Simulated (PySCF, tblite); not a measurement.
**C5H9F2GaSi: geometry, infrared bands and NMR shifts**

Aim: predict the infrared bands and NMR shifts of C5H9F2GaSi (`[F][Ga]([F])[CH2][SiH]1CC=CC1`).

Computed with tblite 0.8.0 and PySCF 2.14.0, with density-fitted response routines of our own, on a single molecule in the gas phase. Atoms count from 0, in the outputs and in this text.

### 1 The starting structure

18 atoms, charge 0, multiplicity 1; geometry from: force field or distance geometry start.

Bonds of the start (Å): F0–Ga1 1.92, Ga1–F2 1.99, Ga1–C3 1.97, C3–Si4 1.86, Si4–C5 1.86, C5–C6 1.47, C6–C7 1.27, C7–C8 1.47, C8–Si4 1.89, C3–H9 1.12, C3–H10 1.10, Si4–H11 1.45, C5–H12 1.12, C5–H13 1.12, C6–H14 1.14, C7–H15 1.13, C8–H16 1.10, C8–H17 1.11.

### 2 Geometry optimisation with GFN2-xTB

What the job is given:

```
{"job": {"kind": "relax", "xc": "GFN2-xTB", "basis": "xTB"}, "charge": 0, "multiplicity": 1}
F      3.109100    -1.576300     0.635900
Ga     3.122100    -0.323600    -0.819800
F      4.215900     1.015300     0.164600
C      1.197000    -0.131200    -1.211400
Si     0.132200    -0.711700     0.199000
C     -0.343200     0.742900     1.264000
C     -1.497700     1.226500     0.493400
C     -2.122900     0.418500    -0.265100
C     -1.660500    -0.975100    -0.350600
H      0.974600    -0.720300    -2.141400
H      1.017000     0.942400    -1.371700
H      0.645500    -1.847600     0.938200
H      0.478200     1.503400     1.321400
H     -0.617700     0.414800     2.294400
H     -1.812600     2.313000     0.602600
H     -3.024600     0.742600    -0.861900
H     -1.706100    -1.422000    -1.349700
H     -2.115000    -1.605300     0.446500
```

Started as:

```console
> OMP_NUM_THREADS=1 python probes_run.py task.json out
```

One launch serves the whole session: the jobs run in the order shown.

The log of the run:

```text
step      E/eV     max force
  0    -754.51562    4.723
  1    -754.89248    3.746
  2    -755.15784    1.775
  3    -755.34867    1.493
  4    -755.43205    0.992
  5    -755.48454    0.987
  6    -755.54350    0.719
  7    -755.58627    0.771
  8    -755.61251    0.514
  9    -755.63900    0.482
 10    -755.66030    0.584
 11    -755.67914    0.483
 12    -755.68885    0.337
 13    -755.69740    0.319
 14    -755.70721    0.390
 15    -755.71832    0.442
 16    -755.72730    0.278
 17    -755.73336    0.225
 18    -755.73870    0.251
 19    -755.74580    0.325
 20    -755.75417    0.333
 21    -755.76062    0.182
 22    -755.76468    0.162
 23    -755.76810    0.155
 24    -755.77208    0.202
 25    -755.77696    0.195
 26    -755.78133    0.178
 27    -755.78419    0.124
 28    -755.78607    0.118
 29    -755.78792    0.095
 30    -755.79021    0.108
 31    -755.79287    0.127
 32    -755.79596    0.154
 33    -755.79953    0.168
 34    -755.80316    0.148
 35    -755.80609    0.137
 36    -755.80825    0.137
 37    -755.81016    0.116
 38    -755.81261    0.120
 39    -755.81558    0.125
 40    -755.81854    0.139
 41    -755.82096    0.105
 42    -755.82275    0.114
 43    -755.82449    0.127
 44    -755.82705    0.119
 45    -755.83051    0.187
 46    -755.83395    0.195
 47    -755.83647    0.145
 48    -755.83855    0.086
 49    -755.83969    0.087
 50    -755.84070    0.087
 51    -755.84199    0.057
 52    -755.84287    0.058
 53    -755.84354    0.051
 54    -755.84402    0.048
 55    -755.84455    0.052
 56    -755.84515    0.053
 57    -755.84576    0.061
 58    -755.84625    0.054
 59    -755.84665    0.056
 60    -755.84709    0.062
 61    -755.84770    0.063
 62    -755.84854    0.082
 63    -755.84964    0.089
 64    -755.85108    0.104
 65    -755.85300    0.117
 66    -755.85552    0.127
 67    -755.85837    0.114
 68    -755.86097    0.106
 69    -755.86312    0.094
 70    -755.86525    0.122
 71    -755.86766    0.136
 72    -755.85511    0.381
 73    -755.87082    0.108
 74    -755.87204    0.090
 75    -755.87442    0.080
 76    -755.87513    0.064
 77    -755.87666    0.060
 78    -755.87758    0.065
 79    -755.87919    0.080
 80    -755.88143    0.116
 81    -755.88378    0.134
 82    -755.88569    0.096
 83    -755.88608    0.103
 84    -755.88706    0.050
 85    -755.88742    0.041
 86    -755.88799    0.048
 87    -755.88851    0.056
 88    -755.88928    0.061
 89    -755.89012    0.054
 90    -755.89094    0.052
 91    -755.89157    0.064
 92    -755.89214    0.076
 93    -755.89276    0.078
 94    -755.89354    0.066
 95    -755.89447    0.064
 96    -755.89539    0.070
 97    -755.89596    0.045
 98    -755.89625    0.036
 99    -755.89654    0.037
100    -755.89683    0.036
101    -755.89705    0.030
102    -755.89718    0.027
103    -755.89729    0.023
104    -755.89742    0.025
105    -755.89758    0.028
106    -755.89777    0.033
107    -755.89799    0.039
108    -755.89828    0.044
109    -755.89870    0.058
110    -755.89921    0.056
111    -755.89965    0.043
112    -755.89998    0.048
113    -755.90024    0.037
114    -755.90052    0.041
115    -755.90086    0.038
116    -755.90119    0.047
117    -755.90150    0.052
118    -755.90180    0.043
119    -755.90210    0.040
120    -755.90236    0.039
121    -755.90259    0.035
122    -755.90287    0.039
123    -755.90334    0.047
124    -755.90401    0.079
125    -755.90476    0.095
126    -755.90537    0.075
127    -755.90587    0.044
128    -755.90626    0.045
129    -755.90669    0.062
130    -755.90707    0.065
131    -755.90737    0.041
132    -755.90762    0.027
133    -755.90777    0.017
134    -755.90784    0.015
135    -755.90788    0.014
136    -755.90792    0.012
137    -755.90797    0.013
138    -755.90801    0.014
139    -755.90804    0.013
140    -755.90807    0.016
141    -755.90811    0.015
142    -755.90813    0.010
143    -755.90815    0.010
```

The steps of the relaxation: (not every step is listed)

```
step  energy from step 0 (eV)  largest force (eV/Å)
   0                   0.0000                4.7234
   1                  -0.3769                3.7461
   2                  -0.6422                1.7751
   3                  -0.8330                1.4930
   4                  -0.9164                0.9918
   5                  -0.9689                0.9870
   6                  -1.0279                0.7193
   7                  -1.0707                0.7714
   8                  -1.0969                0.5141
  21                  -1.2450                0.1818
  34                  -1.2875                0.1481
  47                  -1.3208                0.1453
  60                  -1.3315                0.0620
  73                  -1.3552                0.1075
  86                  -1.3724                0.0481
  99                  -1.3809                0.0366
 112                  -1.3844                0.0483
 125                  -1.3891                0.0950
 138                  -1.3924                0.0136
 139                  -1.3924                0.0128
 140                  -1.3924                0.0157
 141                  -1.3925                0.0153
 142                  -1.3925                0.0100
 143                  -1.3925                0.0100
```

Distances of close pairs at the start and the end, largest changes first:

```csv
bond,before (Å),after (Å),change (Å)
Ga1–F2,1.989,1.764,-0.225
F0–Ga1,1.921,1.758,-0.163
C6–H14,1.136,1.080,-0.057
C3–Si4,1.860,1.914,+0.054
C6–C7,1.272,1.322,+0.050
Ga1–C3,1.974,2.023,+0.049
C7–H15,1.129,1.080,-0.049
Si4–C5,1.864,1.909,+0.044
```

The final coordinates are the input of the step that follows.

### 3 Vibrational analysis with GFN2-xTB

What the job is given:

```
{"job": {"kind": "ir", "xc": "GFN2-xTB", "basis": "xTB"}, "charge": 0, "multiplicity": 1}
F      3.197018    -0.387193     1.478313
Ga     2.922851     0.082437    -0.193482
F      4.113927     1.259628    -0.749113
C      1.345702    -0.644635    -1.230704
Si    -0.018259    -0.925420     0.082133
C     -0.176572     0.603748     1.213043
C     -1.519519     1.178115     0.876985
C     -2.267696     0.565443    -0.024509
C     -1.757055    -0.687263    -0.675069
H      1.636189    -1.562833    -1.734585
H      1.090131     0.103166    -1.978680
H      0.202830    -2.206657     0.765400
H      0.618588     1.339040     1.015158
H     -0.117135     0.376008     2.277731
H     -1.837110     2.078930     1.380898
H     -3.242473     0.928860    -0.314449
H     -1.775793    -0.579381    -1.760251
H     -2.424382    -1.515677    -0.440477
```

The log of the run:

```text
mode    cm-1     km/mol
  1      25.2      0.70
  2      38.8      1.93
  3      56.0      5.27
  4      58.4      0.55
  5     107.3      3.50
  6     116.7     17.70
  7     122.7     26.69
  8     165.1      4.96
  9     208.6      3.49
 10     349.0      0.20
 11     414.2     11.78
 12     419.2     56.55
 13     454.1     79.95
 14     519.2     20.61
 15     560.4     80.78
 16     576.2     39.12
 17     639.7     46.61
 18     647.1     38.87
 19     666.1     54.94
 20     695.3    115.51
 21     740.0      2.72
 22     762.0     95.27
 23     811.3     65.97
 24     829.4     56.79
 25     901.0      0.09
 26     907.1      2.47
 27     980.0      3.11
 28    1011.2     43.65
 29    1018.4     12.34
 30    1073.1      1.39
 31    1099.9     11.09
 32    1130.7     14.17
 33    1224.1      1.26
 34    1238.8     19.46
 35    1310.1      8.19
 36    1379.3      5.29
 37    1435.1      7.40
 38    1456.6      9.52
 39    1711.3     17.86
 40    2227.2    277.17
 41    2844.3     99.63
 42    2969.3     24.49
 43    2974.4      4.34
 44    2982.1     14.85
 45    2989.1      7.59
 46    2997.3     21.20
 47    3069.8     15.80
 48    3085.3     75.33
```

The strongest bands and the atoms that carry them (share of the mass-weighted mode):

```
cm⁻¹  km/mol                                  atoms
 454    80.0             F0 42 %, F2 31 %, Ga1 27 %
 560    80.8                               H11 78 %
 695   115.5  H14 15 %, H15 15 %, C5 12 %, Si4 11 %
 762    95.3             Si4 32 %, C8 18 %, C5 12 %
 811    66.0    C5 24 %, C8 19 %, Si4 18 %, C7 10 %
2227   277.2                               H11 97 %
2844    99.6                               H12 92 %
3085    75.3                     H14 49 %, H15 42 %
```

### 4 NMR shieldings: PBE0/pcSseg-1

Same as in step 3 but for these lines:

```diff
@@ -1,2 +1,2 @@
-{"job": {"kind": "ir", "xc": "GFN2-xTB", "basis": "xTB"}, "charge": 0, "multiplicity": 1}
+{"job": {"kind": "nmr", "xc": "PBE0", "basis": "pcSseg-1"}, "charge": 0, "multiplicity": 1}
 F      3.197018    -0.387193     1.478313
```

Level: GIAO PBE0/pcSseg-1 NMR shielding, non-relativistic, gas phase.

The log of the run:

```text
coarse grid: 72576 points
cycle   1  E = -2608.7826286155  dE =  2.740e-01  |g| = 1.358e+00  |ddm| = 4.075e+00
cycle   2  E = -2608.3543056622  dE =  4.283e-01  |g| = 2.175e+00  |ddm| = 2.015e+00
cycle   3  E = -2609.0120563232  dE = -6.578e-01  |g| = 2.640e-01  |ddm| = 1.363e+00
cycle   4  E = -2609.0224744853  dE = -1.042e-02  |g| = 9.268e-02  |ddm| = 2.165e-01
cycle   5  E = -2609.0239264679  dE = -1.452e-03  |g| = 1.556e-02  |ddm| = 7.653e-02
cycle   6  E = -2609.0239838460  dE = -5.738e-05  |g| = 5.319e-03  |ddm| = 1.999e-02
cycle   7  E = -2609.0239909902  dE = -7.144e-06  |g| = 1.208e-03  |ddm| = 5.606e-03
final grid: 152816 points
cycle   8  E = -2609.0240734913  dE =  1.187e-07  |g| = 1.661e-03  |ddm| = 3.319e-03
cycle   9  E = -2609.0240726764  dE =  8.149e-07  |g| = 2.595e-03  |ddm| = 3.268e-03
cycle  10  E = -2609.0240740728  dE = -1.396e-06  |g| = 2.418e-04  |ddm| = 1.932e-03
cycle  11  E = -2609.0240740864  dE = -1.359e-08  |g| = 3.500e-05  |ddm| = 2.416e-04
cycle  12  E = -2609.0240740867  dE = -2.897e-10  |g| = 7.934e-06  |ddm| = 3.312e-05
converged SCF energy = -2609.0240740867

GIAO shielding tensors (ppm)
atom      isotropic    diamagn.    paramagn.     s11        s22        s33       span
  0 F      305.858     477.402    -171.543    176.178    331.641    409.755    233.577
  1 Ga    1545.377    2639.831   -1094.454   1294.200   1511.830   1830.101    535.901
  2 F      302.840     476.172    -173.331    160.823    324.154    423.543    262.720
  3 C      181.177     259.770     -78.593    162.241    185.340    195.950     33.709
  4 Si     355.223     881.147    -525.923    320.722    357.520    387.428     66.706
  5 C      158.312     255.440     -97.128    139.364    154.490    181.081     41.717
  6 C       49.737     255.344    -205.607    -58.011     66.350    140.872    198.883
  7 C       47.484     255.724    -208.240    -60.473     63.885    139.040    199.513
  8 C      164.491     254.661     -90.169    152.529    157.966    182.978     30.449
  9 H       30.793      29.368       1.424     24.987     28.209     39.181     14.194
 10 H       30.980      32.769      -1.789     25.588     29.354     37.997     12.409
 11 H       26.756      29.668      -2.911     23.181     24.949     32.139      8.958
 12 H       30.585      33.814      -3.229     25.456     30.452     35.846     10.391
 13 H       29.280      31.281      -2.002     24.593     27.845     35.401     10.808
 14 H       25.589      30.670      -5.081     23.017     26.703     27.047      4.030
 15 H       25.595      30.322      -4.727     23.090     26.278     27.417      4.326
 16 H       30.132      31.693      -1.561     25.814     28.536     36.045     10.231
 17 H       29.870      30.173      -0.303     25.330     27.234     37.048     11.718
```

Wall time 71 s (1 thread of Arm Neoverse V1, shared host); peak memory 0.96 GiB.

The references, computed at this level on geometries of the same kind, shield at (ppm): ¹H TMS 31.72, ¹³C TMS 186.9, ²⁹Si TMS 349.2, ¹⁹F CFCl3 170.9. Their shielding less the atom's gives the shift. The references are single molecules in the gas phase, so shifts against H2O, NH3, PH3, H3PO4 or CFCl3 are not on the usual liquid scales and can be off by tens of ppm. Atoms listed in one row are averaged.

```
   atoms                                                environment  σ (ppm)  δ (ppm)
  C6, C7                                                  alkene CH     48.6    138.3
  C5, C8                               allylic sp3 CH2 bonded to Si    161.4     25.5
      C3                                sp3 CH2 bonded to Ga and Si    181.2      5.7
H14, H15                                   hydrogen on an alkene CH    25.59     6.12
     H11  hydrogen on a silicon bonded to 3 C, in a 5-membered ring    26.76     4.96
H13, H17                hydrogen on an allylic sp3 CH2 bonded to Si    29.58     2.14
H12, H16                hydrogen on an allylic sp3 CH2 bonded to Si    30.36     1.36
 H9, H10                 hydrogen on an sp3 CH2 bonded to Ga and Si    30.89     0.83
  F0, F2                                      fluorine bonded to Ga    304.3   -133.4
     Ga1                                        Ga bonded to C, 2 F     1545        –
     Si4             silicon bonded to 3 C, H, in a 5-membered ring    355.2     -6.1
```

Charges from the same density, by scheme (e):

```csv
atoms,Mulliken,IAO,Hirshfeld,ESP fit
"F0, F2",-0.50,-0.53,-0.31,-0.48
Ga1,1.16,1.21,0.64,1.18
C3,-0.88,-0.82,-0.25,-1.12
Si4,0.94,0.91,0.37,0.66
"C5, C8",-0.53,-0.55,-0.16,-0.15
"C6, C7",-0.15,-0.15,-0.05,-0.21
```

Mayer bond orders: F0–Ga1 0.82, Ga1–F2 0.84, Ga1–C3 0.95, C3–Si4 0.86, Si4–C5 0.89, C5–C6 1.04, C6–C7 1.91, C7–C8 1.05, C8–Si4 0.88.

Ring of atoms Si4, C5, C6, C7, C8: NICS(0) -1.9, NICS(1) -2.8, NICS(1)zz -1.7 ppm (means of both faces).

### 5 Results

| quantity | value |
| --- | --- |
| strongest single infrared mode (GFN2-xTB) | 2227 cm⁻¹, 277 km/mol |
| zero-point energy (GFN2-xTB) | 77.2 kcal/mol |
| ¹³C shifts against TMS (PBE0/pcSseg-1, means over atoms taken as alike) | 138.3, 25.5, 5.7 ppm |
| ¹H shifts against TMS (PBE0/pcSseg-1, means over atoms taken as alike) | 6.12, 4.96, 2.14, 1.36, 0.83 ppm |
| ¹⁹F shifts against CFCl3 (PBE0/pcSseg-1, means over atoms taken as alike) | -133.4 ppm |
| ²⁹Si shifts against TMS (PBE0/pcSseg-1) | -6.1 ppm |
| shieldings of Ga (PBE0/pcSseg-1) | Ga1 1545.4 ppm |

What this shows: Over 143 steps the energy fell by 1.393 eV; of the close pairs, Ga1–F2 changed most, 1.989 to 1.764 Å. No mode is imaginary among the 48: a minimum at this level. The strongest single mode, at 2227 cm⁻¹, moves mainly H11. GFN2-xTB is a fitted tight-binding method: band positions and strengths are rough. Its intensities can rank the bands wrongly. The most deshielded carbon is C6, C7 (mean) (alkene CH), at 138.3 ppm: as expected for a trigonal carbon in a double bond. H14, H15 (mean) (hydrogen on an alkene CH) lies farthest downfield among hydrogen, at 6.12 ppm; a vinylic proton, deshielded by the sp2 carbon and the C=C anisotropy. At PBE0/pcSseg-1: Shielding is most anisotropic at Ga1 (span 536 ppm, paramagnetic term -1094 ppm). Spin-orbit coupling is left out, which matters for shieldings and couplings at and beside the heavy atoms.
